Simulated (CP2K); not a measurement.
**C2H7BFNS (SMILES CN(C)B(F)S): GFN1-xTB**

Aim: the vertical electron affinity of C2H7BFNS at GFN1-xTB, from 2 runs. 

The calculation is run with CP2K 2026.2.

2 further runs of the same task are left out: 1 that didn't finish, 1 set aside as unsound or not needed.

### Step 1. The structure to begin with

C2H7BFNS: 13 atoms, total charge 0, spin state singlet. SMILES: `CN(C)B(F)S`. The shape comes from a force field and isn't a relaxed structure. This is one conformer, not always the lowest.

Bond lengths: C1–N2 1.452 Å, N2–C3 1.438 Å, N2–B4 1.548 Å, B4–F5 1.456 Å, B4–S6 1.897 Å, C1–H7 1.063 Å, C1–H8 1.145 Å, C1–H9 1.167 Å, C3–H10 1.122 Å, C3–H11 1.116 Å, C3–H12 1.147 Å, S6–H13 1.360 Å. Some angles: C1–N2–C3 108.0°, C1–N2–B4 115.2°, C3–N2–B4 108.1°, N2–B4–F5 118.5°, N2–B4–S6 121.4°, F5–B4–S6 119.4°, N2–C1–H7 112.7°, N2–C1–H8 106.2°, N2–C1–H9 112.0°, N2–C3–H10 112.7°.

### Step 2. Energy and forces at GFN1-xTB

Contents of gas.inp:

```
&GLOBAL
 PROJECT_NAME gas
 RUN_TYPE ENERGY_FORCE
 PRINT_LEVEL MEDIUM
&END

&FORCE_EVAL
 METHOD QUICKSTEP
 &DFT
  &QS
   METHOD XTB
   EPS_DEFAULT 1.0E-10
   &XTB
    GFN_TYPE TBLITE
    &TBLITE
     METHOD GFN1
    &END
    CHECK_ATOMIC_CHARGES F
   &END
  &END
  ! cluster boundary conditions
  &POISSON
   PERIODIC NONE
   POISSON_SOLVER ANALYTIC
  &END
  ! self-consistent field
  &SCF
   SCF_GUESS ATOMIC
   EPS_SCF 1.0E-06
   MAX_SCF 150
   ADDED_MOS 8
   &DIAGONALIZATION
    ALGORITHM STANDARD
   &END
   &MIXING
    METHOD DIRECT_P_MIXING
    ALPHA 0.4
   &END
   &SMEAR ON
    METHOD FERMI_DIRAC
    ELECTRONIC_TEMPERATURE [K] 300
   &END
  &END
  &PRINT
   &MOMENTS
    PERIODIC F
    REFERENCE COM
    MAX_MOMENT 1
   &END
   &MO ON
    ENERGIES T
    OCCUPATION_NUMBERS T
    NDIGITS 6
    &EACH
     QS_SCF 0
    &END
    ADD_LAST NUMERIC
   &END
   &HIRSHFELD OFF
   &END
  &END
 &END
 &SUBSYS
  &CELL
   ABC 14.2 14.5 13.3
   PERIODIC NONE
  &END
  &COORD
   C      5.965600     6.072800     7.220400
   N      7.062100     6.662700     6.473100
   C      8.289600     6.314300     7.135300
   B      7.012300     8.203600     6.333800
   F      6.859700     8.775600     5.004100
   S      6.883600     9.331200     7.854400
   H      6.009400     5.011000     7.243000
   H      5.005900     6.390700     6.682400
   H      5.881100     6.517000     8.295900
   H      9.194100     6.721700     6.611100
   H      8.429900     5.208400     7.195100
   H      8.368800     6.704200     8.211100
   H      8.234400     9.489000     7.844300
  &END
 &END
 ! extra output
 &PRINT
  &FORCES ON
  &END
 &END
&END
```

Run with:

```console
$ OMP_NUM_THREADS=1 cp2k.psmp -i gas.inp > gas.out 2>&1
```

The program printed:

```text
CP2K| version string:                                       CP2K version 2026.2
[...]
 GLOBAL| Method name                                                        CP2K
[...]
 GLOBAL| Run type                                                   ENERGY_FORCE
[...]
                             - Atoms:                                         13
[...]
                             - Spherical basis functions:                     43
[...]
 Number of electrons:                                                         36
[...]
  *** SCF run converged in    16 steps ***
[...]
  Fermi energy:                                                -0.31743606530426
[...]
 TB_DIPOLE| Moment [Debye]          1.11054627      -0.96978327       1.93909514
 TB_DIPOLE| Derivative [a.u.]       0.00000000       0.00000000       0.00000000
[...]
 ENERGY| Total FORCE_EVAL ( QS ) energy [hartree]            -21.476069628060358
 FORCES| Atomic forces [hartree/bohr]
 FORCES|   Atom     x               y               z               |f|
 FORCES|      1 -4.42413569E-02  5.00490028E-02  1.13765180E-02   6.77615341E-02
 FORCES|      2  4.41357697E-03  2.99108679E-02 -1.16388962E-02   3.23975861E-02
 FORCES|      3  4.32860867E-02 -4.77026778E-03  2.37791269E-02   4.96174126E-02
 FORCES|      4 -2.13564275E-02  2.66274907E-03 -2.26481421E-02   3.12430083E-02
 FORCES|      5  9.55088108E-03 -2.67825635E-02  5.79411243E-02   6.45422259E-02
 FORCES|      6  2.13548829E-02 -1.35920468E-02 -2.65239274E-02   3.66646081E-02
 FORCES|      7  5.27261664E-03 -1.49555589E-02  7.05779136E-04   1.58734795E-02
 FORCES|      8  2.07163456E-02 -1.06625984E-02  1.37944171E-02   2.70766306E-02
 FORCES|      9  5.03172919E-03 -1.51947113E-02 -2.82923024E-02   3.25061829E-02
 FORCES|     10 -1.64396534E-02 -4.68072642E-03  3.07378469E-03   1.73671977E-02
 FORCES|     11 -5.82683040E-03  1.34030828E-02 -3.27512901E-03   1.49773513E-02
 FORCES|     12 -6.31059655E-03 -6.40751456E-03 -2.08604144E-02   2.27164425E-02
 FORCES|     13 -1.54512544E-02  1.02028510E-03  2.56806136E-03   1.56964067E-02
[...]
```

It took 0.52 s on 1 thread of Arm Neoverse N1, shared host; peak memory 0.14 GiB.

### Step 3. The doublet anion

Contents of mol.inp:

```
&FORCE_EVAL
   METHOD Quickstep
   &DFT
      CHARGE -1
      MULTIPLICITY 2
      UKS T
      &QS
         METHOD XTB
         EPS_DEFAULT 1.0E-10
         &XTB
            GFN_TYPE TBLITE
            &TBLITE
               METHOD GFN1
            &END TBLITE
            CHECK_ATOMIC_CHARGES F
         &END XTB
      &END QS
      &POISSON
         PERIODIC NONE
         POISSON_SOLVER ANALYTIC
      &END POISSON
      &SCF
         SCF_GUESS ATOMIC
         EPS_SCF 1.0E-06
         MAX_SCF 150
         ADDED_MOS 2
         &DIAGONALIZATION
            ALGORITHM STANDARD
         &END DIAGONALIZATION
         &MIXING
            METHOD DIRECT_P_MIXING
            ALPHA 0.4
         &END MIXING
      &END SCF
      &PRINT
         &MOMENTS
            PERIODIC F
            REFERENCE COM
            MAX_MOMENT 1
         &END MOMENTS
         &MO ON
            ENERGIES T
            OCCUPATION_NUMBERS T
            NDIGITS 6
            &EACH
               QS_SCF 0
            &END EACH
            ADD_LAST NUMERIC
         &END MO
         &HIRSHFELD OFF
         &END HIRSHFELD
      &END PRINT
   &END DFT
   &SUBSYS
      &CELL
         ABC [angstrom] 14.2 14.5 13.3
         PERIODIC NONE
      &END CELL
      &COORD
         C      5.965600     6.072800     7.220400
         N      7.062100     6.662700     6.473100
         C      8.289600     6.314300     7.135300
         B      7.012300     8.203600     6.333800
         F      6.859700     8.775600     5.004100
         S      6.883600     9.331200     7.854400
         H      6.009400     5.011000     7.243000
         H      5.005900     6.390700     6.682400
         H      5.881100     6.517000     8.295900
         H      9.194100     6.721700     6.611100
         H      8.429900     5.208400     7.195100
         H      8.368800     6.704200     8.211100
         H      8.234400     9.489000     7.844300
      &END COORD
   &END SUBSYS
   &PRINT
      &FORCES ON
      &END FORCES
   &END PRINT
&END FORCE_EVAL
&GLOBAL
   PROJECT_NAME mol
   RUN_TYPE ENERGY_FORCE
   PRINT_LEVEL MEDIUM
&END GLOBAL
```

Run with:

```console
$ OMP_NUM_THREADS=1 cp2k.psmp -i mol.inp > mol.out 2>&1
```

The program printed:

```text
CP2K| version string:                                       CP2K version 2026.2
[...]
 GLOBAL| Method name                                                        CP2K
[...]
 GLOBAL| Run type                                                   ENERGY_FORCE
[...]
                             - Atoms:                                         13
[...]
                             - Spherical basis functions:                     43
[...]
 Number of electrons:                                                         19
[...]
  *** SCF run converged in    13 steps ***
[...]
  Fermi energy:                                                -0.01451939792277
[...]
 TB_DIPOLE| Moment [Debye]          0.42569819      -0.93969303       2.14571337
 TB_DIPOLE| Derivative [a.u.]       0.00000000       0.00000000       0.00000000
[...]
 ENERGY| Total FORCE_EVAL ( QS ) energy [hartree]            -21.629648367902888
 FORCES| Atomic forces [hartree/bohr]
 FORCES|   Atom     x               y               z               |f|
 FORCES|      1 -3.89092753E-02  4.49094307E-02  9.09219634E-03   6.01120346E-02
 FORCES|      2 -2.16538645E-03  1.28375447E-02 -7.34312396E-03   1.49470038E-02
 FORCES|      3  3.59473804E-02 -7.55750524E-03  2.15529539E-02   4.25894337E-02
 FORCES|      4  8.43994726E-03  4.47795490E-03  8.30137974E-03   1.26569228E-02
 FORCES|      5 -7.59717174E-03 -4.06969296E-03  3.05693313E-03   9.14463008E-03
 FORCES|      6  9.48671529E-03 -1.01987127E-02 -1.73535931E-02   2.22521617E-02
 FORCES|      7  2.35435221E-03 -1.98809343E-02  3.15126659E-03   2.02663516E-02
 FORCES|      8  2.13221273E-02 -9.83502455E-03  1.40339434E-02   2.73552991E-02
 FORCES|      9  3.96015109E-03 -1.46128382E-02 -2.62617126E-02   3.03132873E-02
 FORCES|     10 -1.81212870E-02 -4.22347767E-03  3.20985531E-03   1.88817896E-02
 FORCES|     11 -2.13822299E-03  7.30425149E-03 -1.00844616E-03   7.67730754E-03
 FORCES|     12 -5.24390290E-03 -5.72651350E-03 -1.88629857E-02   2.03986201E-02
 FORCES|     13 -7.33542723E-03  6.57551736E-03  8.43133304E-03   1.29666225E-02
[...]
```

Run time: 0.55 s. Hardware: 1 thread of Arm Neoverse N1, shared host; peak memory 0.14 GiB.

### Step 4. Outcome

Level: GFN1-xTB.

| quantity | value |
| --- | --- |
| singlet C2H7BFNS: total energy | -21.47607 Eh |
| singlet C2H7BFNS: dipole moment (from atomic charges alone) | 2.44 D |
| singlet C2H7BFNS: HOMO energy | -10.85 eV |
| singlet C2H7BFNS: LUMO energy | -7.76 eV |
| singlet C2H7BFNS: HOMO–LUMO gap | 3.09 eV |
| singlet C2H7BFNS: largest force on an atom | 3.484 eV/Å |
| doublet anion: total energy | -21.62965 Eh |
| doublet anion: HOMO energy (highest over α and β) | -0.73 eV |
| doublet anion: LUMO energy (lowest over α and β) | -0.06 eV |
| doublet anion: largest force on an atom | 3.091 eV/Å |
| vertical electron affinity (to the doublet anion) | 4.179 eV |

What this shows: At fixed nuclei the extra electron is bound by 4.18 eV (403 kJ/mol). The largest force (singlet C2H7BFNS) is 3.48 eV/Å: the shape isn't a stationary point for this species at this level. A minimal valence basis can't be trusted even for the sign of an electron affinity. No empirical shift is applied, and without it xTB methods put this difference several eV too high. The dipole (singlet C2H7BFNS) comes from point charges on the atoms alone, without atomic dipoles, so it is partial.
